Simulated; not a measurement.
# AlH₃O₃ + H₂: a complex and its separated parts

The complex below is one end of an elementary step. How strongly is it bound against its free parts?

The runs use an electronic-structure code, Gaussian basis; PBE0-D4/def2-TZVP structures, single points in def2-TZVPP, no counterpoise correction.

Levels: SPW92, PBE-D4, BLYP-D4, r2SCAN-D4, B97M-V, PBE0-D4, B3LYP-D4, r2SCAN0-D4, BHLYP-D4, CAM-B3LYP-D4, wB97X-V, wB97M-V, B2PLYP, PBE-QIDH, RPA on PBE, Hartree-Fock, MP2, CCSD, CCSD(T).

Cores are frozen in the correlated methods. B3LYP uses VWN-RPA correlation. B2PLYP carries no dispersion term here.

94 further runs of the same task are left out: 94 set aside as unsound or not needed.

**1. The system as given**

The complex: 9 atoms, charge 0, spin multiplicity 1.

Atoms are counted from 1 here; the program's logs count them from 0.

Bond lengths: Al1–O3 1.691 Å, Al1–O4 1.697 Å, Al1–O6 1.688 Å, H2–H5 0.752 Å, O3–H7 0.954 Å, O4–H8 0.954 Å, O6–H9 0.955 Å. Angles: O3–Al1–O4 124.9°, O3–Al1–O6 116.1°, O4–Al1–O6 118.6°, Al1–O3–H7 124.5°, Al1–O4–H8 125.0°, Al1–O6–H9 121.5°.

Coordinates:

| atom | x (Å) | y (Å) | z (Å) |
| --- | --- | --- | --- |
| Al1 | -0.00069 | 0.47915 | 0.13276 |
| H2 | 1.01639 | -1.57286 | -0.58183 |
| O3 | 0.32630 | 1.03604 | -1.42996 |
| O4 | -1.49654 | -0.12763 | 0.65502 |
| H5 | 0.42145 | -1.84156 | -0.20787 |
| O6 | 1.21854 | 0.71608 | 1.27620 |
| H7 | -0.29266 | 1.00501 | -2.15503 |
| H8 | -2.27855 | -0.19810 | 0.11277 |
| H9 | 1.08566 | 0.50376 | 2.19795 |

Its parts: AlH₃O₃ holds atoms 1, 3, 4, 6, 7, 8, 9; H₂ holds atoms 2, 5. Each part counts its atoms afresh in its own runs.

**2. Relaxing AlH₃O₃ alone**

The input, relax-a/in.yaml:

```yaml
crystal:
  periodic: [false, false, false]
  atoms:
    - {symbol: Al, position_ang: [-0.000690, 0.479152, 0.132759]}
    - {symbol: O, position_ang: [0.326301, 1.036037, -1.429961]}
    - {symbol: O, position_ang: [-1.496542, -0.127629, 0.655020]}
    - {symbol: O, position_ang: [1.218537, 0.716084, 1.276196]}
    - {symbol: H, position_ang: [-0.292656, 1.005012, -2.155031]}
    - {symbol: H, position_ang: [-2.278552, -0.198103, 0.112773]}
    - {symbol: H, position_ang: [1.085659, 0.503760, 2.197947]}
basis:
  gaussian: {orbitals: def2-TZVP}
hamiltonian: {xc: pbe0, dispersion: d4}
relax: {f_tol: 0.005, max_steps: 200}
```

The run is started by

```
dft run in.yaml --threads 4 --pin off --events-out ev --progress --plain --max-ram 9574MiB
```

The runs that follow: Relaxing H₂ alone; SPW92/def2-TZVPP; PBE-D4/def2-TZVPP; BLYP-D4/def2-TZVPP; r2SCAN-D4/def2-TZVPP; B97M-V/def2-TZVPP; PBE0-D4/def2-TZVPP; B3LYP-D4/def2-TZVPP; r2SCAN0-D4/def2-TZVPP; BHLYP-D4/def2-TZVPP; CAM-B3LYP-D4/def2-TZVPP; wB97X-V/def2-TZVPP; wB97M-V/def2-TZVPP; B2PLYP/def2-TZVPP; PBE-QIDH/def2-TZVPP; RPA on PBE/def2-TZVPP; CCSD(T)/def2-TZVPP; Vibrations of AlH₃O₃; Vibrations of H₂.

**Question.** What will these runs give? Wanted: complex less parts, CCSD(T)/def2-TZVPP; with zero-point energy; largest T1 diagnostic.

**Answer**, as computed:

| quantity | value |
| --- | --- |
| complex less parts, CCSD(T)/def2-TZVPP | -0.053 eV |
| with zero-point energy | +0.024 eV |
| largest T1 diagnostic | 0.012 |

At CCSD(T) the complex lies 0.053 eV below its parts. The functionals run from B3LYP-D4, off by 0.000 eV, to SPW92, off by -0.150 eV, against CCSD(T). Mean unsigned error by rung: LDA 0.150, GGA 0.028, meta-GGA 0.018, hybrid 0.024, range-separated hybrid 0.025, double hybrid 0.023 eV. PBE-D4 gives a relative energy 0.036 eV too low, an error of 68 % of the reference. No counterpoise was applied, and triple zeta lacks some correlation, so the CCSD(T) reference has a basis error of its own, and close matches with it are partly luck.

Cost: 160 of the runs behind this (inputs of 2 to 9 atoms) took 0.1 to 64 s of wall time each (median 1.4 s), on 4 threads of Arm Neoverse V1. Of these: BLYP-D4/def2-TZVPP (7 runs, 2 to 9 atoms), 0.1 to 1.4 s each; B3LYP-D4/def2-TZVPP (7 runs, 2 to 9 atoms), 0.1 to 1.8 s each; r2SCAN-D4/def2-TZVPP (7 runs, 2 to 9 atoms), 0.3 to 2.6 s each; wB97X-V/def2-TZVPP (7 runs, 2 to 9 atoms), 0.15 to 4.8 s each; wB97M-V/def2-TZVPP (7 runs, 2 to 9 atoms), 0.2 to 5.5 s each; PBE0-D4/def2-TZVP (2 runs, 9 atoms), 27 to 64 s each. The times give a sense of scale, and aren't a controlled comparison. The hosts were shared with other jobs. The program was a development build.
